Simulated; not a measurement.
# InGaN2: one candidate of a structure search, part 2 of 3

Aim: relax a trial structure of InGaN2 and see where it ends.

DFT PBE, scalar-relativistic, plane waves, PAW.

## Step 4: A loose first relaxation

The input, input.yaml:

```yaml
crystal:
  lattice:
    - [3.57806576, 0.0, 0.0]
    - [-1.78903288, 3.09869585, 0.0]
    - [0.0, 0.0, 6.244148]
  atoms:
    - { symbol: In, position: [0.0, 0.0, 0.5] }
    - { symbol: Ga, position: [0.0, 0.0, 0.0] }
    - { symbol: "N", position: [0.33333333, 0.66666667, 0.0] }
    - { symbol: "N", position: [0.66666667, 0.33333333, 0.0] }
basis:
  ecutwfc: 420
kpoints:
  mp_grid: { grid: [6, 6, 4] }
hamiltonian:
  xc: pbe
scf:
  occupations: { method: gaussian, width: 0.1 }
  lower_state_search: "off"
output:
  forces: true
  stress: true
  eigenvalues: true
relax:
  adjacent_minimum: "off"
  f_tol: 0.04
  max_steps: 70
  cell: { stress_tol: 0.4 }
```

Started as:

```console
$ dft run input.yaml --threads 1 --pin off --max-ram 2560MiB --backend cpu --events-out ev --progress --plain --runs-dir out
```

The program printed:

```text
Warning: RAYON_NUM_THREADS=1 ignored (pool sized by the plan → 1); use --threads N
Engine: dft, aarch64-unknown-linux-gnu
Pseudopotentials: kind: paw
Pseudopotential: In, paw, valence charge 13, recommended cutoff 420 eV (normal), In.paw
Pseudopotential: Ga, paw, valence charge 13, recommended cutoff 420 eV (normal), Ga.paw
Pseudopotential: N, paw, valence charge 5, recommended cutoff 420 eV (normal), N.paw
Functional definition: PBE
  parameter kappa = 0.804
  parameter beta = 0.06672455060314922
  exchange = pbe_x(kappa = kappa, mu = beta*pi^2/3)
  correlation = pbe_c(beta = beta)
Crystal: 4 atoms, lattice volume = 69.231 Å³
Basis set: ecut = 420 eV, 1299 PW (Γ), exchange–correlation on 48×48×90 points (8 copies of the dense FFT grid, shifted against one another)
Bands: 22, of which v1, the nominal top of the filled ones, is band 18 counted from 1 (17 counted from 0)
Symmetry: 24 space group operations
Space group: P6/mmm (ITA 191), of the structure as read, at distance tolerance 4.1e-5 Å
k-points: 21 of 144
Non-local potential: In, projectors of the file, l = 0: 2, l = 1: 2, l = 2: 2, l = 3: 2
Non-local potential: Ga, projectors of the file, l = 0: 2, l = 1: 2, l = 2: 3, l = 3: 1
Non-local potential: N, projectors of the file, l = 0: 2, l = 1: 2, l = 2: 1
PAW form: soft (Blöchl's): semilocal exchange-correlation on the pseudo side does not see the compensation charge
PAW one-centre angular grid: In, 590 points (default); XC on 64 Gauss nodes
PAW one-centre angular grid: Ga, 590 points (default); XC on 64 Gauss nodes
PAW one-centre angular grid: N, 110 points (default); XC on 64 Gauss nodes
Initial density: superposition of atomic densities (neutral atoms: chi_scale 0, normalization atom), corrected by the library's trained network
Initial wavefunctions: pseudopotential atomic-orbital guess
Functional: x = pbe(κ = 0.804, μ = 0.2195149727645171), c = pbe(β = 0.06672455060314922)
SCF iter   1: F=—  HF=-10142.354736 eV  |F-HF|=—  |Δ(HF+E_count)|=         —  Δρ=2.51e-2  dr2=1.13e0  ethr=1.77e-3  ⟨swp⟩=5.7  Hψ=1914  notcnv=0
preconditioner: auto → Resta (q_TF=auto, 2.447 Å⁻¹)  ε∞=5.2  [insulator: Δε(μ)=0.120 eV  Ē_g=13.084 eV  σ=0.100 eV  W_gap=0.55  n_scr=22 (ndim 8)  ℏωp=26.8 eV  f_vac=0.000  D(μ)=1.68/eV (n_scr^D=10)  ε∞_Penn≈5.2]
SCF iter   2: F=—  HF=-10142.247053 eV  |F-HF|=—  |Δ(HF+E_count)|=   1.08e-1  Δρ=1.06e-2  dr2=4.07e-2  ethr=1.77e-3  ⟨swp⟩=1.5  Hψ=642  notcnv=0
preconditioner: auto → Kerker (q_TF=auto, 2.447 Å⁻¹)  [metal: Δε(μ)=0.024 eV  Ē_g=13.021 eV  σ=0.100 eV  W_gap=0.13  n_scr=22 (ndim 8)  ℏωp=26.8 eV  f_vac=0.000  D(μ)=5.93/eV (n_scr^D=66)]
SCF iter   3: F=—  HF=-10142.239557 eV  |F-HF|=—  |Δ(HF+E_count)|=   7.50e-3  Δρ=2.23e-3  dr2=7.09e-3  ethr=1.13e-4  ⟨swp⟩=1.0  Hψ=480  notcnv=0
SCF iter   4: F=—  HF=-10142.239399 eV  |F-HF|=—  |Δ(HF+E_count)|=   1.58e-4  Δρ=6.29e-4  dr2=2.58e-4  ethr=1.97e-5  ⟨swp⟩=1.0  Hψ=462  notcnv=0
SCF iter   5: F=—  HF=-10142.239367 eV  |F-HF|=—  |Δ(HF+E_count)|=   3.17e-5  Δρ=2.98e-4  dr2=9.31e-5  ethr=7.17e-7  ⟨swp⟩=2.1  Hψ=777  notcnv=0
SCF iter   6: F=—  HF=-10142.239415 eV  |F-HF|=—  |Δ(HF+E_count)|=   4.83e-5  Δρ=2.78e-4  dr2=1.06e-4  ethr=2.59e-7  ⟨swp⟩=2.6  Hψ=780  notcnv=0
SCF iter   7: F=—  HF=-10142.239411 eV  |F-HF|=—  |Δ(HF+E_count)|=   4.30e-6  Δρ=1.67e-4  dr2=3.32e-5  ethr=2.59e-7  ⟨swp⟩=1.1  Hψ=464  notcnv=0
SCF iter   8: F=—  HF=-10142.239409 eV  |F-HF|=—  |Δ(HF+E_count)|=   2.38e-6  Δρ=2.72e-5  dr2=4.65e-7  ethr=9.21e-8  ⟨swp⟩=1.0  Hψ=462  notcnv=0
SCF iter   9: F=-10142.239409 eV  HF=-10142.239409 eV  |F-HF|=2.51e-8  |Δ(HF+E_count)|=   2.11e-8  Δρ=4.55e-6  dr2=4.20e-8  ethr=2.78e-10  ⟨swp⟩=4.0  Hψ=1467  notcnv=0
SCF 1 converged in 9 iterations: F = -10142.239409 eV  dr2 = 4.20e-8
relax step   1: F+E_penalty+E_count = -10142.23940876 eV  Δ(F+E_penalty+E_count) = +0.000e0 eV  max|allowed force component| = 5.782e-19 eV/Å  Δτ_max = 0.0000 Å  P = +5.725 GPa  Ω = 69.231 Å³  (9 SCF iters, dr2 threshold 1.00e-7 eV, accepted)
Crystal: 4 atoms, lattice volume = 70.394 Å³
Basis set: ecut = 420 eV, 1353 PW (Γ), exchange–correlation on 48×48×90 points (8 copies of the dense FFT grid, shifted against one another)
Initial density: handed on by an earlier stage of this run
Initial wavefunctions: those handed on with the density
iter 1 solved again at ethr=2.09e-4 eV; its pass at ethr=3.10e-3 eV (dr2=7.53e-2 eV) is discarded
SCF iter   1: F=—  HF=-10142.349838 eV  |F-HF|=—  |Δ(HF+E_count)|=         —  Δρ=5.35e-3  dr2=7.53e-2  ethr=2.09e-4  ⟨swp⟩=1.0  Hψ=2758  notcnv=0
preconditioner: auto → Resta (q_TF=auto, 2.440 Å⁻¹)  ε∞=5.2  [insulator: Δε(μ)=0.120 eV  Ē_g=12.918 eV  σ=0.100 eV  W_gap=0.51  n_scr=22 (ndim 8)  ℏωp=26.6 eV  f_vac=0.000  D(μ)=4.37/eV (n_scr^D=36)  ε∞_Penn≈5.2]
SCF iter   2: F=—  HF=-10142.339881 eV  |F-HF|=—  |Δ(HF+E_count)|=   9.96e-3  Δρ=1.95e-3  dr2=8.14e-3  ethr=2.09e-4  ⟨swp⟩=1.0  Hψ=463  notcnv=0
preconditioner: auto → Kerker (q_TF=auto, 2.440 Å⁻¹)  [metal: Δε(μ)=0.025 eV  Ē_g=12.890 eV  σ=0.100 eV  W_gap=0.14  n_scr=22 (ndim 8)  ℏωp=26.6 eV  f_vac=0.000  D(μ)=5.06/eV (n_scr^D=42)]
SCF iter   3: F=—  HF=-10142.338319 eV  |F-HF|=—  |Δ(HF+E_count)|=   1.56e-3  Δρ=7.19e-4  dr2=5.41e-4  ethr=2.26e-5  ⟨swp⟩=2.3  Hψ=784  notcnv=0
SCF iter   4: F=—  HF=-10142.338180 eV  |F-HF|=—  |Δ(HF+E_count)|=   1.39e-4  Δρ=3.98e-4  dr2=1.59e-4  ethr=1.50e-6  ⟨swp⟩=2.0  Hψ=795  notcnv=0
SCF iter   5: F=—  HF=-10142.338194 eV  |F-HF|=—  |Δ(HF+E_count)|=   1.42e-5  Δρ=1.55e-4  dr2=1.99e-5  ethr=4.42e-7  ⟨swp⟩=2.4  Hψ=713  notcnv=0
SCF iter   6: F=—  HF=-10142.338195 eV  |F-HF|=—  |Δ(HF+E_count)|=   1.02e-6  Δρ=4.44e-5  dr2=2.29e-6  ethr=5.53e-8  ⟨swp⟩=2.7  Hψ=740  notcnv=0
SCF iter   7: F=-10142.338196 eV  HF=-10142.338196 eV  |F-HF|=2.69e-8  |Δ(HF+E_count)|=   4.67e-7  Δρ=1.23e-5  dr2=1.16e-7  ethr=1.11e-9  ⟨swp⟩=5.5  Hψ=2087  notcnv=0
SCF 2 converged in 7 iterations: F = -10142.338196 eV  dr2 = 1.16e-7
relax step   2: F+E_penalty+E_count = -10142.33819590 eV  Δ(F+E_penalty+E_count) = -9.879e-2 eV  max|allowed force component| = 7.401e-17 eV/Å  Δτ_max = 0.0000 Å  P = +3.112 GPa  Ω = 70.394 Å³  energy of the carried Pulay correction = -1.870e-3 eV  (7 SCF iters, dr2 threshold 4.00e-7 eV, accepted)
Crystal: 4 atoms, lattice volume = 70.747 Å³
Basis set: ecut = 420 eV, 1387 PW (Γ), exchange–correlation on 48×48×90 points (8 copies of the dense FFT grid, shifted against one another)
iter 1 solved again at ethr=3.56e-4 eV; its pass at ethr=3.10e-3 eV (dr2=1.28e-1 eV) is discarded
SCF iter   1: F=—  HF=-10142.437947 eV  |F-HF|=—  |Δ(HF+E_count)|=         —  Δρ=6.32e-3  dr2=1.29e-1  ethr=3.56e-4  ⟨swp⟩=1.1  Hψ=2985  notcnv=0
preconditioner: auto → Kerker (q_TF=auto, 2.438 Å⁻¹)  [metal: Δε(μ)=0.047 eV  Ē_g=12.803 eV  σ=0.100 eV  W_gap=0.26  n_scr=22 (ndim 8)  ℏωp=26.5 eV  f_vac=0.000  D(μ)=2.69/eV (n_scr^D=22)]
SCF iter   2: F=—  HF=-10142.422393 eV  |F-HF|=—  |Δ(HF+E_count)|=   1.56e-2  Δρ=4.27e-3  dr2=5.51e-2  ethr=3.56e-4  ⟨swp⟩=1.0  Hψ=462  notcnv=0
preconditioner: auto → Resta (q_TF=auto, 2.438 Å⁻¹)  ε∞=5.3  [insulator: Δε(μ)=0.252 eV  Ē_g=12.769 eV  σ=0.100 eV  W_gap=0.52  n_scr=22 (ndim 8)  ℏωp=26.5 eV  f_vac=0.000  D(μ)=3.28/eV (n_scr^D=34)  ε∞_Penn≈5.3]
SCF iter   3: F=—  HF=-10142.411658 eV  |F-HF|=—  |Δ(HF+E_count)|=   1.07e-2  Δρ=1.48e-3  dr2=1.33e-3  ethr=1.53e-4  ⟨swp⟩=2.8  Hψ=859  notcnv=0
SCF iter   4: F=—  HF=-10142.410877 eV  |F-HF|=—  |Δ(HF+E_count)|=   7.81e-4  Δρ=7.20e-4  dr2=2.65e-4  ethr=3.71e-6  ⟨swp⟩=2.1  Hψ=854  notcnv=0
SCF iter   5: F=—  HF=-10142.411003 eV  |F-HF|=—  |Δ(HF+E_count)|=   1.27e-4  Δρ=2.57e-4  dr2=3.68e-5  ethr=7.36e-7  ⟨swp⟩=2.0  Hψ=759  notcnv=0
SCF iter   6: F=—  HF=-10142.411019 eV  |F-HF|=—  |Δ(HF+E_count)|=   1.54e-5  Δρ=9.39e-5  dr2=4.99e-6  ethr=1.02e-7  ⟨swp⟩=2.0  Hψ=752  notcnv=0
SCF iter   7: F=-10142.411021 eV  HF=-10142.411021 eV  |F-HF|=4.08e-8  |Δ(HF+E_count)|=   1.86e-6  Δρ=1.37e-5  dr2=8.63e-8  ethr=1.11e-9  ⟨swp⟩=5.8  Hψ=2609  notcnv=0
SCF 3 converged in 7 iterations: F = -10142.411021 eV  dr2 = 8.63e-8
relax step   3: F+E_penalty+E_count = -10142.41102065 eV  Δ(F+E_penalty+E_count) = -7.282e-2 eV  max|allowed force component| = 2.961e-16 eV/Å  Δτ_max = 0.0000 Å  P = +0.166 GPa  Ω = 70.747 Å³  energy of the carried Pulay correction = -2.042e-3 eV  (7 SCF iters, dr2 threshold 4.00e-7 eV, accepted)
Crystal: 4 atoms, lattice volume = 69.668 Å³
Basis set: ecut = 420 eV, 1375 PW (Γ), exchange–correlation on 48×48×90 points (8 copies of the dense FFT grid, shifted against one another)
iter 1 solved again at ethr=5.75e-5 eV; its pass at ethr=3.10e-3 eV (dr2=2.07e-2 eV) is discarded
SCF iter   1: F=—  HF=-10142.419243 eV  |F-HF|=—  |Δ(HF+E_count)|=         —  Δρ=2.62e-3  dr2=2.09e-2  ethr=5.75e-5  ⟨swp⟩=1.3  Hψ=2932  notcnv=0
preconditioner: auto → Kerker (q_TF=auto, 2.444 Å⁻¹)  [metal: Δε(μ)=0.052 eV  Ē_g=12.756 eV  σ=0.100 eV  W_gap=0.29  n_scr=22 (ndim 8)  ℏωp=26.7 eV  f_vac=0.000  D(μ)=2.91/eV (n_scr^D=22)]
SCF iter   2: F=—  HF=-10142.417020 eV  |F-HF|=—  |Δ(HF+E_count)|=   2.22e-3  Δρ=1.65e-3  dr2=8.26e-3  ethr=5.75e-5  ⟨swp⟩=1.0  Hψ=463  notcnv=0
SCF iter   3: F=—  HF=-10142.415480 eV  |F-HF|=—  |Δ(HF+E_count)|=   1.54e-3  Δρ=5.02e-4  dr2=1.79e-4  ethr=2.29e-5  ⟨swp⟩=2.6  Hψ=788  notcnv=0
SCF iter   4: F=—  HF=-10142.415449 eV  |F-HF|=—  |Δ(HF+E_count)|=   3.09e-5  Δρ=2.08e-4  dr2=3.29e-5  ethr=4.98e-7  ⟨swp⟩=3.0  Hψ=956  notcnv=0
SCF iter   5: F=—  HF=-10142.415454 eV  |F-HF|=—  |Δ(HF+E_count)|=   4.83e-6  Δρ=9.30e-5  dr2=7.93e-6  ethr=9.13e-8  ⟨swp⟩=2.2  Hψ=756  notcnv=0
SCF iter   6: F=-10142.415458 eV  HF=-10142.415458 eV  |F-HF|=2.51e-7  |Δ(HF+E_count)|=   4.05e-6  Δρ=2.12e-5  dr2=3.64e-7  ethr=1.11e-9  ⟨swp⟩=6.1  Hψ=2687  notcnv=0
SCF 4 converged in 6 iterations: F = -10142.415458 eV  dr2 = 3.64e-7
relax step   4: F+E_penalty+E_count = -10142.41545806 eV  Δ(F+E_penalty+E_count) = -4.437e-3 eV  max|allowed force component| = 9.252e-17 eV/Å  Δτ_max = 0.0000 Å  P = +0.058 GPa  Ω = 69.668 Å³  energy of the carried Pulay correction = +9.898e-5 eV  (6 SCF iters, dr2 threshold 4.00e-7 eV, accepted)
Crystal: 4 atoms, lattice volume = 70.190 Å³
iter 1 solved again at ethr=1.02e-5 eV; its pass at ethr=3.10e-3 eV (dr2=3.66e-3 eV) is discarded
SCF iter   1: F=—  HF=-10142.416332 eV  |F-HF|=—  |Δ(HF+E_count)|=         —  Δρ=1.06e-3  dr2=3.41e-3  ethr=1.02e-5  ⟨swp⟩=2.0  Hψ=2870  notcnv=0
preconditioner: auto → Resta (q_TF=auto, 2.441 Å⁻¹)  ε∞=5.4  [insulator: Δε(μ)=0.242 eV  Ē_g=12.711 eV  σ=0.100 eV  W_gap=0.56  n_scr=22 (ndim 8)  ℏωp=26.6 eV  f_vac=0.000  D(μ)=3.68/eV (n_scr^D=34)  ε∞_Penn≈5.4]
SCF iter   2: F=—  HF=-10142.415833 eV  |F-HF|=—  |Δ(HF+E_count)|=   4.98e-4  Δρ=5.38e-4  dr2=7.03e-4  ethr=9.47e-6  ⟨swp⟩=1.1  Hψ=464  notcnv=0
SCF iter   3: F=—  HF=-10142.415702 eV  |F-HF|=—  |Δ(HF+E_count)|=   1.31e-4  Δρ=1.29e-4  dr2=1.22e-5  ethr=1.95e-6  ⟨swp⟩=2.4  Hψ=702  notcnv=0
SCF iter   4: F=—  HF=-10142.415782 eV  |F-HF|=—  |Δ(HF+E_count)|=   7.99e-5  Δρ=7.09e-5  dr2=3.83e-6  ethr=3.40e-8  ⟨swp⟩=3.2  Hψ=1003  notcnv=0
SCF iter   5: F=—  HF=-10142.415780 eV  |F-HF|=—  |Δ(HF+E_count)|=   1.67e-6  Δρ=2.84e-5  dr2=8.24e-7  ethr=1.06e-8  ⟨swp⟩=2.1  Hψ=866  notcnv=0
SCF iter   6: F=-10142.415780 eV  HF=-10142.415780 eV  |F-HF|=2.62e-8  |Δ(HF+E_count)|=   6.36e-9  Δρ=7.72e-6  dr2=4.60e-8  ethr=1.11e-9  ⟨swp⟩=7.1  Hψ=2344  notcnv=0
SCF 5 converged in 6 iterations: F = -10142.415780 eV  dr2 = 4.60e-8
relax step   5: F+E_penalty+E_count = -10142.41578038 eV  Δ(F+E_penalty+E_count) = -3.223e-4 eV  max|allowed force component| = 2.498e-16 eV/Å  Δτ_max = 0.0000 Å  P = -0.011 GPa  Ω = 70.190 Å³  energy of the carried Pulay correction = -9.212e-4 eV  (6 SCF iters, dr2 threshold 4.00e-7 eV, accepted)
Basis set: ecut = 420 eV, 1387 PW (Γ), exchange–correlation on 50×50×80 points (8 copies of the dense FFT grid, shifted against one another)
Initial wavefunctions: pseudopotential atomic-orbital guess (no wavefunctions were taken with the density)
iter 1 solved again at ethr=9.26e-8 eV; its pass at ethr=3.10e-3 eV (dr2=3.33e-5 eV) is discarded
SCF iter   1: F=—  HF=-10142.421527 eV  |F-HF|=—  |Δ(HF+E_count)|=         —  Δρ=6.27e-4  dr2=1.89e-5  ethr=9.26e-8  ⟨swp⟩=3.0  Hψ=3131  notcnv=0
preconditioner: auto → Resta (q_TF=auto, 2.441 Å⁻¹)  ε∞=5.4  [insulator: Δε(μ)=0.260 eV  Ē_g=12.720 eV  σ=0.100 eV  W_gap=0.57  n_scr=22 (ndim 8)  ℏωp=26.6 eV  f_vac=0.000  D(μ)=3.59/eV (n_scr^D=34)  ε∞_Penn≈5.4]
SCF iter   2: F=—  HF=-10142.422309 eV  |F-HF|=—  |Δ(HF+E_count)|=   7.82e-4  Δρ=3.20e-4  dr2=3.38e-6  ethr=5.25e-8  ⟨swp⟩=2.2  Hψ=674  notcnv=0
SCF iter   3: F=—  HF=-10142.422580 eV  |F-HF|=—  |Δ(HF+E_count)|=   2.71e-4  Δρ=3.50e-5  dr2=1.14e-7  ethr=9.39e-9  ⟨swp⟩=2.0  Hψ=841  notcnv=0
SCF iter   4: F=—  HF=-10142.422583 eV  |F-HF|=—  |Δ(HF+E_count)|=   2.55e-6  Δρ=8.00e-6  dr2=2.13e-8  ethr=3.18e-10  ⟨swp⟩=2.0  Hψ=843  notcnv=0
SCF iter   5: F=—  HF=-10142.422583 eV  |F-HF|=—  |Δ(HF+E_count)|=   3.23e-8  Δρ=3.62e-6  dr2=3.45e-9  ethr=5.92e-11  ⟨swp⟩=2.0  Hψ=833  notcnv=0
SCF iter   6: F=-10142.422583 eV  HF=-10142.422583 eV  |F-HF|=1.09e-11  |Δ(HF+E_count)|=   1.21e-8  Δρ=4.09e-7  dr2=2.02e-10  ethr=7.11e-12  ⟨swp⟩=4.0  Hψ=1409  notcnv=0
SCF 6 converged in 6 iterations: F = -10142.422583 eV  dr2 = 2.02e-10
relax step   6: F+E_penalty+E_count = -10142.42258260 eV  Δ(F+E_penalty+E_count) = -6.802e-3 eV  max|allowed force component| = 2.220e-16 eV/Å  Δτ_max = 0.0000 Å  P = +0.100 GPa  Ω = 70.190 Å³  stress off target by 2.34e-1 GPa  SCF on the basis re-selected at this cell (its energy is not comparable with the rows above)  (6 SCF iters)
basis re-selected at this cell: Δ(F+E_penalty+E_count) = -6.802e-3 eV, ΔP = +0.111 GPa vs the last step (what re-selecting the basis moved, of the pressure what is left beyond the Pulay correction that the steps carried, after the strain that the cell walked since its last selection, with what the two solves' SCF thresholds leave and, on support functions, any second-order correction that the steps lacked; it is no measure of the basis error at this ecutwfc). The dense FFT grid was sized anew with the basis: this SCF ran on 25×25×40 points, the steps before it on 24×24×45, so part of this shift can come from that change (see relax.cell in the input reference). This SCF's stress stands 2.34e-1 GPa from its target on what of the cell is left free (relax.cell.stress_tol is 4.00e-1 GPa) and its largest allowed force component is 2.22e-16 eV/Å (relax.f_tol is 4.00e-2 eV/Å): within both
SCF converged after 6 iterations
Free energy (F): -10142.422583 eV
Harris-Foulkes:  -10142.422583 eV  (|F-HF|=1.09e-11)
Internal energy: -10142.404605 eV  (E = F + TS)
E sigma→0 (E₀):  -10142.413594 eV
Entropy (-TS):   -0.017977 eV (-4.494 meV/atom)
Fermi energy:    7.246315 eV
--- Per-component energies (eV) ---
  E_band       = -122.620226
  E_kinetic    = 600.393049
  E_local      = -3904.587225  (includes V_loc(G=0)·N_el)
  E_nonlocal   = 888.117658
  E_hartree    = 1672.591815
  E_xc         = -400.319214
  E_vxc        = -303.962975  (∫ρ·V_xc dr)
  E_paw        = -6394.071404  (= ΣΔE_a)
  E_vpaw       = -747.764586  (= ΣTr[D̂ρ^β])
  E_aug_tail   = -0.000003  (compensation charges beyond the density's cutoff)
  E_ewald      = -2604.529282
  E_smearing   = -0.017977  (= −TS)
  E_closure    = -0.000000  (closes the sum)
  Σ components = -10142.422583   (vs F -10142.422583, Δ=0.00e0)
--- Forces (eV/Å), atoms counted from 1 ---
  atom   1  In     0.00000000     0.00000000     0.00000000
  atom   2  Ga     0.00000000    -0.00000000     0.00000000
  atom   3  N      0.00000000     0.00000000     0.00000000
  atom   4  N      0.00000000    -0.00000000    -0.00000000
  max |Σ_I F_I| component: 2.93e-30 eV/Å
--- Stress (GPa, compression-positive) ---
        0.233502      -0.000000       0.000000
       -0.000000       0.233502      -0.000000
        0.000000      -0.000000      -0.165817
  P = ⅓ Tr σ = 0.1004 GPa (1.004 kbar)
--- Band table (eV; the first three rows and the last of 21) ---
  k-point 0: bands = ["-9.4665", "-7.6969", "-7.5298", "-7.5298", "-7.4770", "-7.4770", "-7.1596", "-7.1596", "-7.0759", "-7.0759", "-6.7906", "-2.7786", "0.9726", "2.3432", "3.8945", "3.8945", "5.9705", "5.9705", "8.0984", "8.3403", "9.2418", "14.1215"]
  k-point 1: bands = ["-9.4608", "-7.6520", "-7.5294", "-7.5294", "-7.4680", "-7.4680", "-7.1599", "-7.1599", "-7.0859", "-7.0859", "-6.8380", "-2.7783", "0.3952", "3.4052", "3.8943", "3.8943", "5.9874", "5.9874", "7.1435", "8.0903", "10.3087", "14.0334"]
  k-point 2: bands = ["-9.4554", "-7.6005", "-7.5291", "-7.5291", "-7.4586", "-7.4586", "-7.1603", "-7.1603", "-7.0965", "-7.0965", "-6.8921", "-2.7781", "0.0569", "3.8940", "3.8940", "4.7061", "5.8626", "6.0039", "6.0039", "8.0812", "11.2419", "13.2640"]
  k-point 20: bands = ["-7.6387", "-7.6387", "-7.5282", "-7.4781", "-7.4781", "-7.4595", "-7.4595", "-7.2667", "-7.1222", "-7.1222", "-5.8424", "-5.8424", "-0.9152", "3.4749", "5.2555", "5.2555", "6.0265", "6.0265", "8.5129", "8.5465", "8.5465", "10.1296"]
--- Relaxed structure (5 steps of the walk, 5 accepted, 1 SCFs on fresh bases) ---
  F+E_penalty+E_count = -10142.42258260 eV   max|allowed force component| = 2.220e-16 eV/Å   (the final SCF, on the basis selected at the relaxed cell)
  cell:  # Å, volume = 70.1900 Å³
    - [3.7244313771498128, -7.83180921554283e-34, 5.59414943967345e-34]
    - [-1.8622156885749064, 3.225452187263599, -1.3394847431353164e-18]
    - [9.76245249467966e-34, -2.6991810077795967e-18, 5.842850323232544]
  atoms:
    - { symbol: In, position: [4.092601131822876e-34, 4.81482486096809e-35, 0.5] }
    - { symbol: Ga, position: [-5.201739761283216e-35, -2.4084256417221075e-34, 9.273015376718553e-69] }
    - { symbol: N, position: [0.33333333333333337, 0.6666666666666667, -1.2037062152420224e-34] }
    - { symbol: N, position: [0.6666666666666665, 0.33333333333333337, 8.425943506694157e-35] }
```

Wall time 12 s (1 thread of Arm Neoverse V2, shared host); peak memory 0.36 GiB.

Relaxation path:

| step | energy from step 1 (eV/cell) | largest force component (eV/Å) | pressure (GPa) | volume (Å³) |
| --- | --- | --- | --- | --- |
| 1 | 0.0000 | 0.0000 | 5.72 | 69.23 |
| 2 | -0.0988 | 0.0000 | 3.11 | 70.39 |
| 3 | -0.1716 | 0.0000 | 0.17 | 70.75 |
| 4 | -0.1760 | 0.0000 | 0.06 | 69.67 |
| 5 | -0.1764 | 0.0000 | -0.01 | 70.19 |
| 6 | -0.1832 | 0.0000 | 0.10 | 70.19 |

Step 1 is the start. Step 6 repeats the geometry before it on a plane-wave basis chosen anew for that cell, so its energy need not be comparable with the rows above.

|  | before | after | change |
| --- | --- | --- | --- |
| a (Å) | 3.578 | 3.724 | +4.1 % |
| b (Å) | 3.578 | 3.724 | +4.1 % |
| c (Å) | 6.244 | 5.843 | -6.4 % |
| volume (Å³/atom) | 17.31 | 17.55 | +1.4 % |
| shortest distance (Å) | 2.066 | 2.150 | +4.1 % |
| space group (0.01 Å) | P6/mmm | P6/mmm | same |

Forces and stress were held to the start's 24 operations: a distortion of lower symmetry was not tested.

## Step 5: Spin check on a coarse mesh

The input, input.yaml:

```yaml
crystal:
  lattice:
    - [3.7244313771, 0.0, 0.0]
    - [-1.8622156886, 3.2254521873, 0.0]
    - [0.0, 0.0, 5.8428503232]
  atoms:
    - { symbol: In, position: [0.0, 0.0, 0.5] }
    - { symbol: Ga, position: [0.0, 0.0, 0.0] }
    - { symbol: "N", position: [0.3333333333, 0.6666666667, 0.0], spin: 1.0 }
    - { symbol: "N", position: [0.6666666667, 0.3333333333, 0.0], spin: 1.0 }
basis:
  ecutwfc: 420
kpoints:
  mp_grid: { grid: [6, 6, 4] }
hamiltonian:
  xc: pbe
scf:
  occupations: { method: gaussian, width: 0.1 }
  lower_state_search: "off"
output:
  forces: true
  stress: true
  eigenvalues: true
  populations: true
magnetization:
  spin_polarized: true
```

Started as:

```console
$ dft run input.yaml --threads 1 --pin off --max-ram 2560MiB --backend cpu --events-out ev --progress --plain --runs-dir out
```

The program printed (excerpt; [...] marks lines left out):

```text
[...]
SCF converged after 23 iterations
Magnetization: 0.1225 μB (18.0612 up, 17.9388 down)
Absolute magnetization: 0.1905 μB (∫|ρ↑−ρ↓|, with the PAW one-centre terms)
Spin contamination: 0.0105 ħ² per cell (⟨S²⟩ above its minimum at these occupations)
[...]
        0.000000       0.243809      -0.000000
       -0.000000      -0.000000      -0.071546
  P = ⅓ Tr σ = 0.1387 GPa (1.387 kbar)
--- Band table (eV; the first three rows and the last of 42) ---
[... band rows left out ...]
[...]
--- Löwdin populations: 4 sites ---
  site symbol       q [e]    m [muB]
     0     In     12.6385    -0.0303
     1     Ga     12.4870    -0.0092
     2      N      5.3842     0.0811
     3      N      5.3842     0.0811
  spilling = 0.002945 (of n_electrons = 36.000000)
```

Run time: 7.5 s. Hardware: 1 thread of Arm Neoverse V2, shared host; peak memory 0.36 GiB.

By site:

```csv
atom,moment in the atom's sphere (μB),Löwdin electrons
In1,-0.01,12.64
Ga2,0.00,12.49
N3,0.07,5.38
N4,0.07,5.38
```

The same cell is solved with trial moments on N. The largest site moment that stays is 0.07 μB and the cell's total 0.12 μB. The workflow keeps spin only above 0.25 μB on a site, so the next run goes without spin.

[end of part 2 of 3]
